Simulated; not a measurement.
# CaMn2P2: the cost of one run

Method: DFT PBE, scalar-relativistic, plane waves, PAW.

These runs use a low cutoff (300 eV) and a coarse mesh on purpose, to show what cheap settings give: their numbers aren't properties of the material.

**1. The system as given**

It takes space group P-3m1 (No. 164, trigonal). Conventional cell: a = 3.800 Å, b = 3.800 Å, c = 6.752 Å, α = 90.00°, β = 90.00°, γ = 120.00°. Ca (site symmetry -3m) has 6 P at 2.90 Å as nearest neighbours. Around Mn (site symmetry 3m) lie 4 P at 2.27 to 2.30 Å. P (site symmetry 3m) has 4 Mn at 2.27 to 2.30 Å and 3 Ca at 2.90 Å as nearest neighbours.

Structure file:

```cif
data_structure
_symmetry_space_group_name_H-M 'P-3m1'
_symmetry_Int_Tables_number 164
_cell_length_a 3.7999
_cell_length_b 3.7999
_cell_length_c 6.7521
_cell_angle_alpha 90.000
_cell_angle_beta 90.000
_cell_angle_gamma 120.000
_cell_volume 84.43
loop_
_atom_site_label
_atom_site_type_symbol
_atom_site_symmetry_multiplicity
_atom_site_Wyckoff_symbol
_atom_site_fract_x
_atom_site_fract_y
_atom_site_fract_z
_atom_site_occupancy
Ca1 Ca 1 a 0.00000 0.00000 0.00000 1
Mn1 Mn 2 d 0.33333 0.66667 0.61733 1
P1 P 2 d 0.66667 0.33333 0.71854 1
```


**2. The electronic structure**

File input.yaml:

```yaml
crystal:
  lattice:
    - [3.7998685309, 0.0, 0.0]
    - [-1.8999342654, 3.2907826788, 0.0]
    - [0.0, 0.0, 13.5042598619]
  atoms:
    - { symbol: Ca, position: [0.0, 0.0, -2.372e-07] }
    - { symbol: Mn, position: [0.3333333333, 0.6666666667, 0.3086626968], spin: 2.1 }
    - { symbol: Mn, position: [0.6666666667, 0.3333333333, 0.1913373032], spin: 2.1 }
    - { symbol: P, position: [0.6666666667, 0.3333333333, 0.3592683229] }
    - { symbol: P, position: [0.3333333333, 0.6666666667, 0.1407316771] }
    - { symbol: Ca, position: [0.0, 0.0, 0.5000002372] }
    - { symbol: Mn, position: [0.3333333333, 0.6666666667, 0.808662731], spin: -2.1 }
    - { symbol: Mn, position: [0.6666666667, 0.3333333333, 0.691337269], spin: -2.1 }
    - { symbol: P, position: [0.6666666667, 0.3333333333, 0.8592681568] }
    - { symbol: P, position: [0.3333333333, 0.6666666667, 0.6407318432] }
basis:
  ecutwfc: 300
  ecutrho_ratio: 4
kpoints:
  mp_grid: { grid: [6, 6, 2] }
  band_path:
    path:
      - [[0.0, 0.0, 0.0], [0.5, 0.0, 0.0], [0.33333333, 0.33333333, 0.0], [0.0, 0.0, 0.0], [0.0, 0.0, 1.0], [0.5, 0.0, 1.0], [0.33333333, 0.33333333, 1.0], [0.0, 0.0, 1.0]]
      - [[0.5, 0.0, 1.0], [0.5, 0.0, 0.0]]
      - [[0.33333333, 0.33333333, 1.0], [0.33333333, 0.33333333, 0.0]]
    npoints: 10
hamiltonian:
  xc: pbe
scf:
  occupations: { method: gaussian, width: 0.05 }
  lower_state_search: "off"
  n_extra_bands: 40
output:
  forces: true
  stress: true
  eigenvalues: true
  populations: true
  dos: { projected: true, de: 0.02, nscf_kmesh: { grid: [9, 9, 3] } }
  bader: false
magnetization:
  spin_polarized: true
checkpoint:
  read: start.run
  write: ck
  compress: false
  write_wavefunctions: false
  write_every: 100000
```

The run starts from a saved state of the same cell, the folder start.run.

The run is started by

```sh
> dft run input.yaml --threads 1 --pin off --max-ram 2560MiB --backend cpu --events-out ev --progress --plain --runs-dir out
```

Q: Estimate wall time and peak memory on 1 thread of Arm Neoverse V1, shared host.

About 2 min, with a peak of 0.99 GiB.
